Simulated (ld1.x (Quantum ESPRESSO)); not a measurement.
# A TM potential for terbium, from input to tests

Aim: build the potential from the settings below, then test how well it stands in for the atom: other configurations, scattering, ghost states and the plane-wave cutoff that it needs.

Method: ld1.x (Quantum ESPRESSO) 7.5, PBEsol, scalar-relativistic.

**1. The atom and the settings**

Typed settings, in words:

* element: terbium (Tb, Z = 65)
* type: norm-conserving Troullier–Martins (Kleinman–Bylander form)
* frozen core: [Xe]
* valence charge: 11
* reference configuration: 4f9 5d0 6s2 6p0
* partial waves: 6p (bound, empty): rc 4.20 bohr; 5d (bound, empty): rc 2.25 bohr; 4f (bound): rc 1.15 bohr; 6s (bound): rc 3.05 bohr
* local potential: the s channel
* core correction: not asked for

An earlier all-electron run gives the scale for the radii.

All-electron outer shells of the reference configuration (PBEsol, scalar-relativistic, ld1.x):

| shell | level (eV) | outermost node (bohr) | outermost maximum (bohr) |
| --- | --- | --- | --- |
| 5s | -47.52 | 0.64 | 1.18 |
| 5p | -24.85 | 0.69 | 1.35 |
| 6s | -3.72 | 1.60 | 3.49 |
| 4f | -3.07 | – | 0.56 |
| 5d | -1.32 | 0.78 | 2.12 |
| 6p | -1.15 | 1.96 | 4.83 |

**2. Generating the potential**

Tb.in

```
 &input
   title='Tb', zed=65., rel=1, dft='PBESOL', iswitch=3,
   config='[Xe] 4f9 5d0 6s2 6p0',
   nld=4, rlderiv=4.55, eminld=-2.0, emaxld=5.0, deld=0.02
 /
 &inputp
   pseudotype=2, tm=.true., lloc=0,
   nlcc=.false.,
   file_pseudopw='Tb.UPF', file_wfcaegen='ae.wfc', file_wfcncgen='nc.wfc', file_beta='beta', file_chi='chi'
 /
4
6P  2  1   0.00   0.00  4.20  4.20  0.0
5D  3  2   0.00   0.00  2.25  2.25  0.0
4F  4  3   9.00   0.00  1.15  1.15  0.0
6S  1  0   2.00   0.00  3.05  3.05  0.0
 &test
   configts(1)='4f9 5d0 6s2 6p0'
 /
```

On the command line:

```
ld1.x < Tb.in > Tb.out
```

What the program wrote to Tb.out (without the banner and most projector matrices):

```text
     Program LD1 v.7.5
     --------------------------- All-electron run ----------------------------

     Tb
     scalar relativistic calculation

     atomic number is 65.00
     dft =PBESOL   lsd =0 sic =0 latt =0  beta=0.20 tr2=1.0E-14
     Exchange-correlation= PBESOL
                           (   1   4  10   8   0   0   0)
     mesh =1263 r(mesh) =  99.54529 a.u. xmin = -7.00 dx = 0.01250
     1 Ry =  13.60569312 eV, c = 137.03599908

     n l     nl                  e(Ry)          e(Ha)          e(eV)
     1 0     1S 1( 2.00)     -3810.2350     -1905.1175    -51840.8878
     2 0     2S 1( 2.00)      -631.6364      -315.8182     -8593.8515
     2 1     2P 1( 6.00)      -561.3078      -280.6539     -7636.9822
     3 0     3S 1( 2.00)      -140.0765       -70.0382     -1905.8378
     3 1     3P 1( 6.00)      -118.3920       -59.1960     -1610.8054
     4 0     4S 1( 2.00)       -27.7230       -13.8615      -377.1910
     4 1     4P 1( 6.00)       -20.5838       -10.2919      -280.0573
     3 2     3D 1(10.00)       -90.1344       -45.0672     -1226.3415
     5 0     5S 1( 2.00)        -3.4927        -1.7464       -47.5212
     5 1     5P 1( 6.00)        -1.8267        -0.9134       -24.8539
     4 2     4D 1(10.00)       -10.7896        -5.3948      -146.8005
     4 3     4F 1( 9.00)        -0.2258        -0.1129        -3.0716
     5 2     5D 1( 0.00)        -0.0969        -0.0484        -1.3183
     6 0     6S 1( 2.00)        -0.2736        -0.1368        -3.7225
     6 1     6P 1( 0.00)        -0.0848        -0.0424        -1.1538

     final scf error:  7.7E-15 reached in  30 iterations

     Etot =  -23410.029872 Ry,  -11705.014936 Ha, -318509.682433 eV

     Ekin =   25196.564765 Ry,   12598.282382 Ha,  342816.727942 eV
     Encl =  -57221.323930 Ry,  -28610.661965 Ha, -778535.773482 eV
     Eh   =    9118.586760 Ry,    4559.293380 Ha,  124064.693169 eV
     Exc  =    -503.857466 Ry,    -251.928733 Ha,   -6855.330061 eV

     normalization and overlap integrals

     s(1S/1S) =  1.000000  <r> =   0.0215  <r2> =    0.0006  r(max) =   0.0136
     s(2S/2S) =  1.000000  <r> =   0.0915  <r2> =    0.0099  r(max) =   0.0772
     s(2P/2P) =  1.000000  <r> =   0.0809  <r2> =    0.0080  r(max) =   0.0632
     s(3S/3S) =  1.000000  <r> =   0.2395  <r2> =    0.0655  r(max) =   0.2205
     s(3P/3P) =  1.000000  <r> =   0.2382  <r2> =    0.0657  r(max) =   0.2150
     s(4S/4S) =  1.000000  <r> =   0.5416  <r2> =    0.3311  r(max) =   0.5031
     s(4P/4P) =  1.000000  <r> =   0.5738  <r2> =    0.3746  r(max) =   0.5289
     s(3D/3D) =  1.000000  <r> =   0.2166  <r2> =    0.0551  r(max) =   0.1761
     s(5S/5S) =  1.000000  <r> =   1.3263  <r2> =    1.9821  r(max) =   1.1772
     s(5P/5P) =  1.000000  <r> =   1.5733  <r2> =    2.8235  r(max) =   1.3507
     s(4D/4D) =  1.000000  <r> =   0.6239  <r2> =    0.4521  r(max) =   0.5491
     s(4F/4F) =  1.000000  <r> =   0.9100  <r2> =    1.1640  r(max) =   0.5561
     s(5D/5D) =  1.000000  <r> =   3.4268  <r2> =   15.0841  r(max) =   2.1183
     s(6S/6S) =  1.000000  <r> =   4.1444  <r2> =   19.5540  r(max) =   3.4925
     s(6P/6P) =  1.000000  <r> =   5.9048  <r2> =   40.3329  r(max) =   4.8337

     ------------------------ End of All-electron run ------------------------

     --------------------- Generating NC pseudopotential ---------------------

      Generating local pot.: lloc=0, matching radius rcloc =   3.0500

      Wfc   6P  rcut= 4.160  Using Troullier-Martins method

      Wfc   5D  rcut= 2.227  Using Troullier-Martins method

      Wfc   4F  rcut= 1.163  Using Troullier-Martins method

     ------------------- End of pseudopotential generation -------------------

     [... the all-electron block is printed once more ...]


     Computing logarithmic derivative in   4.56940

       Warning: n=4, l=3 expected 0 nodes, found 1
       Setting wfc to zero for this iteration
       (This warning will only be printed once per wavefunction)

     Message from routine run_pseudo:
     Warning: convergence not achieved
     Computing logarithmic derivative in   4.56940
     Computing the partial wave expansion
       no projector for channel:   0
     R is outside the sphere for l=    1 j= 0.00
     R is outside the sphere for l=    2 j= 0.00
     R is outside the sphere for l=    3 j= 0.00

     ---------------------- Testing the pseudopotential ----------------------

     Tb
     scalar relativistic calculation

     atomic number is 65.00   valence charge is 11.00
     dft =PBESOL   lsd =0 sic =0 latt =0  beta=0.20 tr2=1.0E-14
     mesh =1263 r(mesh) =  99.54529 xmin = -7.00 dx = 0.01250

     n l     nl             e AE (Ry)        e PS (Ry)    De AE-PS (Ry)
     4 3     4F   1( 9.00)       -0.22576       -0.22573       -0.00002
     3 2     5D   1( 0.00)       -0.09690       -0.09689       -0.00000
     1 0     6S   1( 2.00)       -0.27360       -0.27360        0.00000
     2 1     6P   1( 0.00)       -0.08480       -0.08480       -0.00000

     eps = 1.9E-10  iter =201

     Etot =  -23410.029872 Ry,  -11705.014936 Ha, -318509.682433 eV
     Etotps =   -90.684715 Ry,     -45.342357 Ha,   -1233.828403 eV

     Ekin =     277.471867 Ry,     138.735934 Ha,    3775.197077 eV
     Encl =    -154.330900 Ry,     -77.165450 Ha,   -2099.778863 eV
     Ehrt =      92.767478 Ry,      46.383739 Ha,    1262.165841 eV
     Ecxc =     -15.353198 Ry,      -7.676599 Ha,    -208.890895 eV
     Epseu=    -291.239963 Ry,    -145.619982 Ha,   -3962.521563 eV

     ---------------------- End of pseudopotential test ----------------------
```

Run time: 7.3 s. Hardware: 1 thread of Neoverse-N1, shared host. This counts the later configuration tests of the new file too.

Partial waves on a coarse radial grid (AE all-electron, PS pseudo):

| r (bohr) | 5d AE | 5d PS |
| --- | --- | --- |
| 0.210 | 0.0717 | 0.0040 |
| 0.420 | -0.2022 | 0.0296 |
| 0.630 | -0.1389 | 0.0891 |
| 0.840 | 0.0583 | 0.1796 |
| 1.050 | 0.2412 | 0.2849 |
| 1.260 | 0.3746 | 0.3841 |
| 1.470 | 0.4610 | 0.4613 |
| 1.680 | 0.5114 | 0.5109 |
| 1.890 | 0.5362 | 0.5361 |
| 2.100 | 0.5437 | 0.5437 |
| 2.310 | 0.5402 | 0.5402 |
| 2.520 | 0.5297 | 0.5297 |
| 2.730 | 0.5154 | 0.5154 |
| 2.940 | 0.4989 | 0.4989 |
| 3.150 | 0.4814 | 0.4814 |
| 3.360 | 0.4633 | 0.4633 |
| 3.570 | 0.4448 | 0.4448 |
| 3.780 | 0.4262 | 0.4262 |
| 3.990 | 0.4074 | 0.4074 |
| 4.200 | 0.3886 | 0.3886 |
| 4.410 | 0.3699 | 0.3699 |
| 4.620 | 0.3513 | 0.3513 |
| 4.830 | 0.3330 | 0.3330 |
| 5.040 | 0.3150 | 0.3150 |
| 5.250 | 0.2974 | 0.2974 |
| 5.460 | 0.2803 | 0.2803 |

**3. Transferability test**

Tb.test.in

```
 &input
   title='Tb', zed=65., rel=1, dft='PBESOL', iswitch=2,
   config='[Xe] 4f9 5d0 6s2 6p0'
 /
 &test
   file_pseudo='Tb.UPF', nconf=8,
   configts(1)='4f9 5d0 6s2 6p0',
   configts(2)='4f9 5d0 6s1 6p0',
   configts(3)='4f9 5d0 6s0 6p0',
   configts(4)='4f8 5d0 6s0 6p0',
   configts(5)='4f9 5d0 6s1 6p1',
   configts(6)='4f8 5d1 6s2 6p0',
   configts(7)='4f8 5d1 6s1 6p0',
   configts(8)='4f7 5d0 6s0 6p0'
 /
```

On the command line:

```
ld1.x < Tb.test.in > Tb.test.out
```

Tb.test.out, the pseudopotential blocks, each with the warnings that came before it:

```text
     Warning: n=4, l=3 expected 0 nodes, found 1
     ---------------------- Testing the pseudopotential ----------------------

     Tb
     scalar relativistic calculation

     atomic number is 65.00   valence charge is 11.00
     dft =PBESOL   lsd =0 sic =0 latt =0  beta=0.20 tr2=1.0E-14
     mesh =1263 r(mesh) =  99.54529 xmin = -7.00 dx = 0.01250

     n l     nl             e AE (Ry)        e PS (Ry)    De AE-PS (Ry)
     4 3     4F   1( 9.00)       -0.22576       -0.22573       -0.00002
     3 2     5D   1( 0.00)       -0.09690       -0.09689       -0.00000
     1 0     6S   1( 2.00)       -0.27360       -0.27360        0.00000
     2 1     6P   1( 0.00)       -0.08480       -0.08480       -0.00000

     eps = 7.8E-15  iter = 68

     Etot =  -23410.029872 Ry,  -11705.014936 Ha, -318509.682433 eV
     Etotps =   -90.684715 Ry,     -45.342357 Ha,   -1233.828402 eV

     Ekin =     277.471867 Ry,     138.735934 Ha,    3775.197077 eV
     Encl =    -154.330900 Ry,     -77.165450 Ha,   -2099.778863 eV
     Ehrt =      92.767478 Ry,      46.383739 Ha,    1262.165841 eV
     Ecxc =     -15.353198 Ry,      -7.676599 Ha,    -208.890895 eV
     Epseu=    -291.239963 Ry,    -145.619982 Ha,   -3962.521562 eV

     ---------------------- End of pseudopotential test ----------------------

     Warning: convergence not achieved
     ---------------------- Testing the pseudopotential ----------------------

     Tb
     [...]
     n l     nl             e AE (Ry)        e PS (Ry)    De AE-PS (Ry)
     4 3     4F   1( 9.00)       -0.69342       -0.68969       -0.00373
     3 2     5D   1( 0.00)       -0.51242       -0.50929       -0.00313
     1 0     6S   1( 1.00)       -0.64166       -0.64074       -0.00092
     2 1     6P   1( 0.00)       -0.39401       -0.39527        0.00126

     eps = 9.6E-12  iter =201

     Etot =  -23409.575763 Ry,  -11704.787881 Ha, -318503.503969 eV
     Etotps =   -90.230414 Ry,     -45.115207 Ha,   -1227.647320 eV
     dEtot_ae =       0.454109 Ry
     dEtot_ps =       0.454301 Ry,   Delta E=      -0.000192 Ry

     [...]
     ---------------------- End of pseudopotential test ----------------------

     ---------------------- Testing the pseudopotential ----------------------

     Tb
     [...]
     n l     nl             e AE (Ry)        e PS (Ry)    De AE-PS (Ry)
     4 3     4F   1( 9.00)       -1.23856       -1.22613       -0.01242  !
     3 2     5D   1( 0.00)       -0.99389       -0.96596       -0.02793  !
     1 0     6S   1( 0.00)       -1.04021       -1.00186       -0.03836  !
     2 1     6P   1( 0.00)       -0.72765       -0.69873       -0.02892  !

     eps = 1.9E-15  iter =  7

     Etot =  -23408.736860 Ry,  -11704.368430 Ha, -318492.090118 eV
     Etotps =   -89.405268 Ry,     -44.702634 Ha,   -1216.420643 eV
     dEtot_ae =       1.293011 Ry
     dEtot_ps =       1.279447 Ry,   Delta E=       0.013565 Ry

     [...]
     ---------------------- End of pseudopotential test ----------------------

     ---------------------- Testing the pseudopotential ----------------------

     Tb
     [...]
     n l     nl             e AE (Ry)        e PS (Ry)    De AE-PS (Ry)
     4 3     4F   1( 8.00)       -2.51896       -2.85088        0.33192  !
     3 2     5D   1( 0.00)       -1.81811       -1.83761        0.01950  !
     1 0     6S   1( 0.00)       -1.66302       -1.63071       -0.03230  !
     2 1     6P   1( 0.00)       -1.25860       -1.21280       -0.04580  !

     eps = 3.7E-15  iter =  7

     Etot =  -23406.874176 Ry,  -11703.437088 Ha, -318466.747008 eV
     Etotps =   -87.392217 Ry,     -43.696109 Ha,   -1189.031690 eV
     dEtot_ae =       3.155696 Ry
     dEtot_ps =       3.292498 Ry,   Delta E=      -0.136802 Ry

     [...]
     ---------------------- End of pseudopotential test ----------------------

     Warning: convergence not achieved
     ---------------------- Testing the pseudopotential ----------------------

     Tb
     [...]
     n l     nl             e AE (Ry)        e PS (Ry)    De AE-PS (Ry)
     4 3     4F   1( 9.00)       -0.32858       -0.33153        0.00295
     3 2     5D   1( 0.00)       -0.17156       -0.17008       -0.00149
     1 0     6S   1( 1.00)       -0.33002       -0.32881       -0.00121
     2 1     6P   1( 1.00)       -0.13144       -0.13125       -0.00019

     eps = 1.3E-10  iter =201

     Etot =  -23409.836245 Ry,  -11704.918123 Ha, -318507.048011 eV
     Etotps =   -90.491416 Ry,     -45.245708 Ha,   -1231.198440 eV
     dEtot_ae =       0.193626 Ry
     dEtot_ps =       0.193299 Ry,   Delta E=       0.000328 Ry

     [...]
     ---------------------- End of pseudopotential test ----------------------

     Warning: convergence not achieved
     ---------------------- Testing the pseudopotential ----------------------

     Tb
     [...]
     n l     nl             e AE (Ry)        e PS (Ry)    De AE-PS (Ry)
     4 3     4F   1( 8.00)       -0.66181       -0.90497        0.24316  !
     3 2     5D   1( 1.00)       -0.17974       -0.21034        0.03060  !
     1 0     6S   1( 2.00)       -0.30987       -0.30612       -0.00376
     2 1     6P   1( 0.00)       -0.09648       -0.08785       -0.00863  !

     eps = 4.2E-12  iter =201

     Etot =  -23409.727137 Ry,  -11704.863568 Ha, -318505.563513 eV
     Etotps =   -90.280985 Ry,     -45.140493 Ha,   -1228.335383 eV
     dEtot_ae =       0.302735 Ry
     dEtot_ps =       0.403729 Ry,   Delta E=      -0.100994 Ry

     [...]
     ---------------------- End of pseudopotential test ----------------------

     Warning: convergence not achieved
     ---------------------- Testing the pseudopotential ----------------------

     Tb
     [...]
     n l     nl             e AE (Ry)        e PS (Ry)    De AE-PS (Ry)
     4 3     4F   1( 8.00)       -1.13323       -1.38474        0.25151  !
     3 2     5D   1( 1.00)       -0.61526       -0.65642        0.04116  !
     1 0     6S   1( 1.00)       -0.69272       -0.69435        0.00164
     2 1     6P   1( 0.00)       -0.42253       -0.41484       -0.00770  !

     eps = 1.2E-10  iter =201

     Etot =  -23409.229536 Ry,  -11704.614768 Ha, -318498.793315 eV
     Etotps =   -89.784296 Ry,     -44.892148 Ha,   -1221.577577 eV
     dEtot_ae =       0.800335 Ry
     dEtot_ps =       0.900419 Ry,   Delta E=      -0.100084 Ry

     [...]
     ---------------------- End of pseudopotential test ----------------------

     ---------------------- Testing the pseudopotential ----------------------

     Tb
     [...]
     n l     nl             e AE (Ry)        e PS (Ry)    De AE-PS (Ry)
     4 3     4F   1( 7.00)       -3.99828       -4.69403        0.69575  !
     3 2     5D   1( 0.00)       -2.75991       -2.83518        0.07528  !
     1 0     6S   1( 0.00)       -2.36491       -2.40923        0.04432  !
     2 1     6P   1( 0.00)       -1.87586       -1.85104       -0.02482  !

     eps = 3.3E-16  iter =  9

     Etot =  -23403.627199 Ry,  -11701.813599 Ha, -318422.569633 eV
     Etotps =   -83.632719 Ry,     -41.816359 Ha,   -1137.881105 eV
     dEtot_ae =       6.402673 Ry
     dEtot_ps =       7.051996 Ry,   Delta E=      -0.649324 Ry

     [...]
     ---------------------- End of pseudopotential test ----------------------
```

The tests as a table, with energies relative to 4f9 5d0 6s2 6p0. A star marks tests that logged a warning. The frozen-core shift comes from a second all-electron run, not shown, with the core orbitals held at their reference shape; it is that run's ΔE less the relaxed one.

```csv
valence configuration,charge,ΔE all-electron (eV),error AE − PS (meV),frozen-core shift (meV)
4f9 5d0 6s1 6p0 *,+1,6.178,-2.6,+9.4
4f9 5d0 6s0 6p0,+2,17.592,+185,+67
4f8 5d0 6s0 6p0,+3,42.935,-1861,+1668
4f9 5d0 6s1 6p1 *,0,2.634,+4.5,+5.2
4f8 5d1 6s2 6p0 *,0,4.119,-1374,+517
4f8 5d1 6s1 6p0 *,+1,10.889,-1362,+566
4f7 5d0 6s0 6p0,+4,87.113,-8835,+6900
```

**4. Logarithmic derivatives**

Taken from the files of the generation run. The phase is arctan(r·u′/u) with u = r·R, unwrapped, with energies in Ry. A pole is an energy at which the radial function vanishes at the test radius. The pseudo phase is shifted by a multiple of π to meet the all-electron one at the reference energy. Levels narrower than the energy grid can be missing from the poles. The last column is the largest difference on the grid between −1 and +1 Ry.

```tsv
channel	radius (bohr)	reference (Ry)	poles AE	poles PS	window around the reference with phases within 0.05 rad (Ry)	largest difference near zero (rad)
s	4.57	-0.27	0.16, 2.83	0.16, 2.25, 4.58	below 0.8	0.068
p	4.57	-0.08	-1.83, 0.73, 3.61	0.68, 2.98	-1.8 to 1.1	0.027
d	4.57	-0.10	0.06, 1.88	0.06, 2.11	below 0.5	0.334
f	4.57	-0.23	-0.23, 1.46, 3.75	-0.23, 1.82	below 0.3	0.385
```

Phases (rad) along the scan:

| E (Ry) | f AE | f PS | d AE | d PS |
| --- | --- | --- | --- | --- |
| -2.00 | 1.426 | 1.426 | 1.413 | 1.414 |
| -1.52 | 1.408 | 1.408 | 1.389 | 1.389 |
| -1.04 | 1.382 | 1.382 | 1.348 | 1.348 |
| -0.56 | 1.337 | 1.338 | 1.246 | 1.247 |
| -0.08 | -1.883 | -1.877 | -1.025 | -1.024 |
| 0.40 | -2.247 | -2.177 | -1.905 | -1.885 |
| 0.88 | -4.266 | -4.004 | -3.764 | -3.430 |
| 1.36 | -4.675 | -4.581 | -4.566 | -4.510 |
| 1.84 | -4.836 | -4.717 | -4.705 | -4.666 |
| 2.32 | -5.317 | -4.808 | -4.795 | -4.742 |
| 2.80 | -7.572 | -4.950 | -4.937 | -4.812 |
| 3.28 | -7.779 | -5.853 | -6.137 | -4.929 |
| 3.76 | -7.856 | -7.561 | -7.627 | -5.524 |
| 4.24 | -7.918 | -7.742 | -7.769 | -7.484 |
| 4.72 | -8.020 | -7.809 | -7.828 | -7.715 |

**5. Plane-wave convergence, by spherical Bessel functions**

A separate test, outside the generator: the pseudo-atom's Hamiltonian at the reference potential is diagonalised in spherical Bessel functions j_l(qr) that vanish at 20 bohr, with q² up to the cutoff.

All-electron valence levels (Ry): 6p -0.0848, 5d -0.0969, 4f -0.2258, 6s -0.2736. The lowest levels of each channel (Ry) by cutoff; the last column sums, over occupied levels, occupation times the distance from the level at 400 Ry. A positive value at high cutoff is not a bound level.

| cutoff (Ry) | p #1 | d #1 | f #1 | s #1 | Σ f·Δε (mRy) |
| --- | --- | --- | --- | --- | --- |
| 8 | -0.0847 | -0.0474 | 0.0959 | -0.2731 | 2893.4 |
| 18 | -0.0847 | -0.0964 | 0.0958 | -0.2736 | 2892.4 |
| 35 | -0.0847 | -0.0969 | 0.0958 | -0.2736 | 2892.3 |
| 55 | -0.0847 | -0.0969 | 0.0958 | -0.2736 | 2892.3 |
| 90 | -0.0847 | -0.0969 | 0.0958 | -0.2736 | 2892.3 |
| 140 | -0.0847 | -0.0969 | 0.0958 | -0.2736 | 2891.9 |
| 230 | -0.0847 | -0.0969 | -0.2174 | -0.2736 | 73.4 |
| 300 | -0.0847 | -0.0969 | -0.2253 | -0.2736 | 2.1 |
| 400 | -0.0847 | -0.0969 | -0.2255 | -0.2736 | 0.0 |

The sum stays within 10 mRy from 300 Ry and within 1 mRy only somewhere over 300 Ry. The sum leaves out empty levels, which can need more. Ghost test: no level below the all-electron spectrum of its channel (p, d, f, s tested).

**6. Outcome**

| quantity | value |
| --- | --- |
| cutoffs for 10 and 1 mRy, occupied levels | 300 Ry and over 300 Ry |
| bound ghosts | none found |
| largest test error (AE − PS) | -8835 meV, for 4f7 5d0 6s0 6p0 |
| largest phase difference near zero energy, channels read | 0.385 rad |

What this shows: The worst unpolarised test, 4f7 5d0 6s0 6p0, is off by 8835 meV on 87.1 eV; by total energies transferability rates as poor. It counts as very hard, with 300 Ry needed at the looser tolerance. The tighter tolerance needs over 300 Ry, and converged work needs a cutoff nearer that. The slowest occupied level is 4f: taken alone it needs 300 Ry to come within 1 mRy, against 8 Ry for 6s. It is free of bound ghosts as far as tested. Near zero energy the largest phase difference among the channels read is 0.39 rad, in the f channel. These are tests on the free atom; a crystal test is still owed.
